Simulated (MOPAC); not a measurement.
# CH10Si3 (SMILES C[SiH]([SiH3])[SiH3]) at PM3

What is the vertical ionisation energy of CH10Si3 at PM3? 

Program for the calculation: MOPAC 23.2.5.

6 further runs of the same task are left out: 6 set aside as unsound or not needed.

### Step 1. The structure to begin with

CH10Si3: 14 atoms, total charge 0, spin state singlet. SMILES: `C[SiH]([SiH3])[SiH3]`. Geometry: optimised at PM3.

Bond lengths: C1–Si2 1.854 Å, Si2–Si3 2.401 Å, Si2–Si4 2.400 Å, C1–H5 1.096 Å, C1–H6 1.096 Å, C1–H7 1.095 Å, Si2–H8 1.492 Å, Si3–H9 1.489 Å, Si3–H10 1.489 Å, Si3–H11 1.489 Å, Si4–H12 1.489 Å, Si4–H13 1.489 Å, Si4–H14 1.489 Å. Some angles: C1–Si2–Si3 112.5°, C1–Si2–Si4 112.4°, Si3–Si2–Si4 105.5°, C1–Si2–H8 110.5°, Si3–Si2–H8 107.7°, Si4–Si2–H8 107.8°, Si2–C1–H5 111.5°, Si2–C1–H6 111.5°, Si2–C1–H7 112.2°, Si2–Si3–H9 109.5°.

### Step 2. Vibrational wavenumbers at PM3

File run.mop:

```
PM3 FORCE THERMO SINGLET THREADS=1 AUX(PRECISION=6)
frequencies of CH10Si3
C[SiH]([SiH3])[SiH3]
C     -0.637220 +1     1.389458 +1    -1.264180 +1
Si    -0.483068 +1     0.339697 +1     0.255908 +1
Si     1.687623 +1     0.499398 +1     1.268417 +1
Si    -0.805591 +1    -1.993632 +1    -0.206488 +1
H     -1.633661 +1     1.302559 +1    -1.712541 +1
H     -0.478236 +1     2.450059 +1    -1.037821 +1
H      0.089052 +1     1.111548 +1    -2.035311 +1
H     -1.492330 +1     0.746246 +1     1.277232 +1
H      1.734261 +1    -0.362242 +1     2.481512 +1
H      1.968648 +1     1.906528 +1     1.666254 +1
H      2.737979 +1     0.053382 +1     0.311873 +1
H     -0.687700 +1    -2.772503 +1     1.056663 +1
H      0.219262 +1    -2.473697 +1    -1.174144 +1
H     -2.157105 +1    -2.221616 +1    -0.788543 +1
```

Started as:

```sh
$ mopac run.mop
```

run.out (excerpt; [...] marks lines left out):

```text
MOPAC v23.2.5
PM3 CALCULATION RESULTS
[...]
           Empirical Formula: C H10 Si3  =    14 atoms
      MOLECULAR POINT GROUP   :   Cs
[...]
 DIPOLE           X         Y         Z       TOTAL
 POINT-CHG.    -0.475    -0.129     0.224     0.541
 HYBRID        -0.152     0.058    -0.100     0.191
 SUM           -0.627    -0.072     0.123     0.643
          GRADIENT NORM =   0.04337
[...]
          ZERO POINT ENERGY      55.073 KCAL/MOL
[...]
 FREQUENCY            30.47         Si 3 -- H  9         +16.7% (882.4%)      1.8%
[...]
 FREQUENCY            41.20         Si 4 -- H 14         +14.7% (646.6%)      0.0%
[...]
 FREQUENCY          1919.87         Si 3 -- H  9         +18.3% ( 42.1%)     98.6%
[...]
 FREQUENCY          3111.11         C  1 -- H  6         +49.2% ( 72.2%)     97.3%
[...]
 FREQUENCY          3119.01         C  1 -- H  7         +60.9% ( 80.4%)     98.8%
[...]
 FREQUENCY          3222.00         C  1 -- H  7         +38.3% ( 59.4%)     97.9%
[...]
   TEMP. (K)   PARTITION FUNCTION   H.O.F.    ENTHALPY  HEAT CAPACITY ENTROPY
                                   KCAL/MOL   CAL/MOLE    CAL/K/MOL  CAL/K/MOL
 298.00  VIB.     0.4440D+04                  4594.2556    28.4104    32.1064
         ROT.     0.2954D+06                   888.2803     2.9808    28.0118
         INT.     0.1312D+10                  5482.5359    31.3912    60.1182
         TRA.     0.1060D+28                  1480.4672     4.9680    39.8992
         TOT.                        4.217    6963.0031    36.3592   100.0174
 200.00  VIB.     0.3214D+03                  2202.5486    20.1381    22.4840
         ROT.     0.1624D+06                   596.1613     2.9808    26.8231
[...]
           FORCE CONSTANT IN CARTESIAN COORDINATES (Millidynes/A)
    ATOM   CHEMICAL       X               Y               Z
   NUMBER   SYMBOL  FORCE CONSTANT  FORCE CONSTANT  FORCE CONSTANT
      1       C        4.856036        7.546608        7.600605
      2      Si        3.456443        2.636804        2.967458
      3      Si        3.157909        2.772500        3.193206
      4      Si        3.159223        3.075928        2.888465
      5       H        1.224121        4.898774        0.656591
      6       H        1.212408        1.672813        3.894266
      7       H        1.271564        1.753039        3.800216
      8       H        0.487076        0.603421        1.400109
      9       H        2.081565        0.215512        0.254898
     10       H        0.410859        0.661230        1.468974
[...]
 * JOB ENDED NORMALLY *
[...]
```

Wall time 0.1 s (1 thread of Intel Xeon 6975P-C (Granite Rapids), shared host).

### Step 3. The doublet cation: a single-point energy at PM3

File mol.mop:

```
PM3 DOUBLET 1SCF DISP CHARGE=1 AUX(PRECISION=6) THREADS=1


C     -0.637220 +1     1.389458 +1    -1.264180 +1
Si    -0.483068 +1     0.339697 +1     0.255908 +1
Si     1.687623 +1     0.499398 +1     1.268417 +1
Si    -0.805591 +1    -1.993632 +1    -0.206488 +1
H     -1.633661 +1     1.302559 +1    -1.712541 +1
H     -0.478236 +1     2.450059 +1    -1.037821 +1
H      0.089052 +1     1.111548 +1    -2.035311 +1
H     -1.492330 +1     0.746246 +1     1.277232 +1
H      1.734261 +1    -0.362242 +1     2.481512 +1
H      1.968648 +1     1.906528 +1     1.666254 +1
H      2.737979 +1     0.053382 +1     0.311873 +1
H     -0.687700 +1    -2.772503 +1     1.056663 +1
H      0.219262 +1    -2.473697 +1    -1.174144 +1
H     -2.157105 +1    -2.221616 +1    -0.788543 +1
```

Started as:

```sh
$ mopac mol.mop
```

mol.out (excerpt; [...] marks lines left out):

```text
MOPAC v23.2.5
PM3 CALCULATION RESULTS
[...]
           Empirical Formula: C H10 Si3  =    14 atoms
      MOLECULAR POINT GROUP   :   Cs
[...]
     SCF FIELD WAS ACHIEVED
[...]
                              SUM =        212.62592 KCAL/MOL = FINAL HEAT OF FORMATION
          TOTAL ENERGY            =       -480.21220 EV
          ELECTRONIC ENERGY       =      -1748.66026 EV
          CORE-CORE REPULSION     =       1268.44806 EV
          COSMO AREA              =        168.69 SQUARE ANGSTROMS
          COSMO VOLUME            =        174.76 CUBIC ANGSTROMS
          IONIZATION POTENTIAL    =         13.794165 EV
          ALPHA SOMO LUMO (EV)    =        -13.794 -6.249
          BETA  SOMO LUMO (EV)    =        -13.897 -8.920
          NO. OF ALPHA ELECTRONS  =         13
          NO. OF BETA  ELECTRONS  =         12
          MOLECULAR WEIGHT        =        106.3465         POINT GROUP:  Cs
[...]
              NET ATOMIC CHARGES AND DIPOLE CONTRIBUTIONS
  ATOM NO.   TYPE          CHARGE      No. of ELECS.   s-Pop       p-Pop
    1          C          -0.371143        4.3711     1.16797     3.20317
    2         Si           0.592728        3.4073     1.08497     2.32231
    3         Si           0.653291        3.3467     0.95370     2.39301
    4         Si           0.653485        3.3465     0.95372     2.39280
    5          H           0.103506        0.8965     0.89649
    6          H           0.103639        0.8964     0.89636
    7          H           0.082099        0.9179     0.91790
    8          H          -0.150146        1.1501     1.15015
    9          H          -0.121526        1.1215     1.12153
   10          H          -0.086453        1.0865     1.08645
   11          H          -0.125720        1.1257     1.12572
   12          H          -0.121390        1.1214     1.12139
[...]
 DIPOLE           X         Y         Z       TOTAL
 POINT-CHG.     0.096    -0.288     0.327     0.446
 HYBRID        -0.479     0.705    -0.385     0.935
 SUM           -0.382     0.417    -0.058     0.569
[...]
                    (S**2)  =    0.766430
[...]
 * JOB ENDED NORMALLY *
[...]
```

Wall time 0.04 s (1 thread of Intel Xeon 6975P-C (Granite Rapids), shared host).

### Step 4. Outcome

Level: PM3.

| quantity | value |
| --- | --- |
| run 2, PM3: heat of formation | 4.2 kcal/mol |
| run 2, PM3: lowest harmonic wavenumber | 30 cm⁻¹ |
| run 2, PM3: highest harmonic wavenumber | 3222 cm⁻¹ |
| run 2, PM3: zero-point energy | 230.4 kJ/mol |
| doublet cation: total energy | -17.64747 Eh |
| doublet cation: HOMO energy (over α and β) | -13.79 eV |
| doublet cation: LUMO energy (over α and β) | -8.92 eV |
| doublet cation: heat of formation | 212.6 kcal/mol |
| doublet cation: ⟨S²⟩ | 0.766 |
| vertical ionisation energy (to the doublet cation) | 9.037 eV |

The vertical ionisation energy comes to 9.04 eV (208 kcal/mol). All 36 modes (run 2, PM3) are real, so the shape is a minimum at this level.
